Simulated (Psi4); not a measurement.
# UBP86/def2-SVP (density fitting with cc-pvtz-jkfit, sweep point 4) run of GaClF (SMILES [F][Ga][Cl])

Aim: the vertical ionisation energy of GaClF at UBP86/def2-SVP (density fitting with cc-pvtz-jkfit, sweep point 4), from 2 runs. 

The calculation is run with Psi4 1.11.

2 further runs of the same task are left out: 2 for a known fault of the program.

### Step 1. The structure to begin with

GaClF has 3 atoms, charge 0, and is taken as a doublet. As SMILES, `[F][Ga][Cl]`. Geometry: relaxed at PBE0-D4/def2-TZVP.

Bond lengths: F1–Ga2 1.758 Å, Ga2–Cl3 2.157 Å. Angles: F1–Ga2–Cl3 117.7°.

### Step 2. The energy at UBP86/def2-SVP (density fitting with cc-pvtz-jkfit, sweep point 4)

File job.dat:

```
memory 1.6 GB

molecule mol {
  0 2
  F     -2.68548980     0.55916996    -1.42636528
  Ga     0.12547781     1.22756609     0.21202727
  Cl     2.53960294    -1.90919030     1.18920465
  units au
  symmetry c1
}

set {
  reference            uks
  puream               true
  scf_type             df
  dft_radial_points    99
  dft_spherical_points 590
  df_basis_scf         cc-pvtz-jkfit
  maxiter              150
}

E = energy('bp86/def2-SVP')
print_variables()
```

On the command line:

```sh
$ psi4 job.dat job.out -n 1
```

job.out:

```text
[...]
  Running in c1 symmetry.
[...]
  Nuclear repulsion =  237.378679143771194
[...]
  Multiplicity = 2
[...]
  Nalpha       = 29
  Nbeta        = 28
[...]
    Number of basis functions: 64
[...]
   @DF-UKS iter   1: -2482.63549658057082   -1.16591e+00   4.11970e-02 ADIIS/DIIS
[...]
   @DF-UKS iter  12: -2484.79273337735549   -2.18006e-09   9.82139e-08 DIIS
[...]
   @S^2 Observed:                7.516234760E-01
[...]
    Orbital Energies [Eh]
    ---------------------
    Alpha Occupied:
       1A   -371.065018     2A   -100.705607     3A    -45.383070
       4A    -40.239011     5A    -40.237285     6A    -40.235980
       7A    -24.264187     8A     -9.189718     9A     -7.018638
      10A     -7.010833    11A     -7.010176    12A     -5.317284
      13A     -3.649666    14A     -3.644893    15A     -3.641743
      16A     -1.027398    17A     -0.796606    18A     -0.782649
      19A     -0.780746    20A     -0.780739    21A     -0.773883
      22A     -0.734001    23A     -0.433932    24A     -0.367150
      25A     -0.341996    26A     -0.338698    27A     -0.299408
      28A     -0.295604    29A     -0.226927
    Alpha Virtual:
[...]
  @DF-UKS Final Energy: -2484.79273337735549
   => Energetics <=
    Nuclear Repulsion Energy =            237.3786791437711940
    One-Electron Energy =               -3931.1123158479804260
    Two-Electron Energy =                1323.0213720977235425
    DFT Exchange-Correlation Energy =    -114.0804687708697145
    Empirical Dispersion Energy =           0.0000000000000000
    VV10 Nonlocal Energy =                  0.0000000000000000
    Total Energy =                      -2484.7927333773554892
[...]
 Multipole Moments:
 ------------------------------------------------------------------------------------
     Multipole            Electronic (a.u.)      Nuclear  (a.u.)        Total (a.u.)
 ------------------------------------------------------------------------------------
 L = 1.  Multiply by 2.5417464519 to convert [e a0] to [Debye]
 Dipole X            :         -1.0547985            1.4061565            0.3513581
 Dipole Y            :          3.1592944           -2.5881039            0.5711905
 Dipole Z            :         -0.0000000           -0.0000000           -0.0000000
 Magnitude           :                                                    0.6706050
[...]
```

Run time: 6 s. Hardware: 1 thread of Intel Xeon Platinum 8488C (Sapphire Rapids), shared host; peak memory 0.46 GiB.

### Step 3. The singlet cation at the same level

File clfga.dat:

```
memory 1600 MB

molecule system {
  1 1
  F     -2.68548980     0.55916996    -1.42636528
  Ga     0.12547781     1.22756609     0.21202727
  Cl     2.53960294    -1.90919030     1.18920465
  units bohr
  symmetry c1
}

set basis def2-SVP
set puream true
set scf_type df
set dft_radial_points 99
set dft_spherical_points 590
set df_basis_scf cc-pvtz-jkfit

e = energy("bp86")
print_variables()
```

On the command line:

```sh
$ psi4 -n 1 clfga.dat clfga.out
```

clfga.out:

```text
[...]
  Running in c1 symmetry.
[...]
  Nuclear repulsion =  237.378679143771194
[...]
  Multiplicity = 1
[...]
  Nalpha       = 28
  Nbeta        = 28
[...]
    Number of basis functions: 64
[...]
   @DF-RKS iter   1: -2481.96736714862800   -4.97778e-01   4.19765e-02 DIIS/ADIIS
[...]
   @DF-RKS iter  13: -2484.43807690425092   -3.23566e-08   4.77396e-07 DIIS
[...]
    Orbital Energies [Eh]
    ---------------------
    Doubly Occupied:
       1A   -371.383361     2A   -100.983175     3A    -45.698519
       4A    -40.554538     5A    -40.553589     6A    -40.550958
       7A    -24.536734     8A     -9.464602     9A     -7.296917
      10A     -7.283889    11A     -7.283608    12A     -5.633138
      13A     -3.964152    14A     -3.962490    15A     -3.955720
      16A     -1.288928    17A     -1.101853    18A     -1.095938
      19A     -1.094358    20A     -1.091619    21A     -1.082933
      22A     -0.997819    23A     -0.692490    24A     -0.623851
      25A     -0.593758    26A     -0.591840    27A     -0.544174
      28A     -0.541335
[...]
  @DF-RKS Final Energy: -2484.43807690425092
   => Energetics <=
    Nuclear Repulsion Energy =            237.3786791437711940
    One-Electron Energy =               -3914.6206818284963447
    Two-Electron Energy =                1306.5265349897676970
    DFT Exchange-Correlation Energy =    -113.7226092092931680
    Empirical Dispersion Energy =           0.0000000000000000
    VV10 Nonlocal Energy =                  0.0000000000000000
    Total Energy =                      -2484.4380769042509201
[...]
 Multipole Moments:
 ------------------------------------------------------------------------------------
     Multipole            Electronic (a.u.)      Nuclear  (a.u.)        Total (a.u.)
 ------------------------------------------------------------------------------------
 L = 1.  Multiply by 2.5417464519 to convert [e a0] to [Debye]
 Dipole X            :         -0.7479264            1.4061565            0.6582301
 Dipole Y            :          3.7141769           -2.5881039            1.1260731
 Dipole Z            :         -0.0000000           -0.0000000           -0.0000000
 Magnitude           :                                                    1.3043418
[...]
```

Wall time 4.5 s (1 thread of Intel Xeon Platinum 8488C (Sapphire Rapids), shared host); peak memory 0.46 GiB.

### Step 4. What came out

At UBP86/def2-SVP (density fitting with cc-pvtz-jkfit, sweep point 4):

| quantity | value |
| --- | --- |
| doublet GaClF: total energy | -2484.79273 Eh |
| doublet GaClF: dipole moment | 1.70 D |
| doublet GaClF: HOMO energy (highest over α and β) | -6.17 eV |
| doublet GaClF: LUMO energy (lowest over α and β) | -5.09 eV |
| doublet GaClF: ⟨S²⟩ | 0.752 |
| singlet cation: total energy | -2484.43808 Eh |
| singlet cation: HOMO energy | -14.73 eV |
| singlet cation: LUMO energy | -13.08 eV |
| singlet cation: HOMO–LUMO gap | 1.66 eV |
| vertical ionisation energy (to the singlet cation) | 9.651 eV |

Removing an electron at fixed nuclei costs 9.65 eV (931 kJ/mol). Only the singlet of the ionised species was computed; a triplet could lie lower.
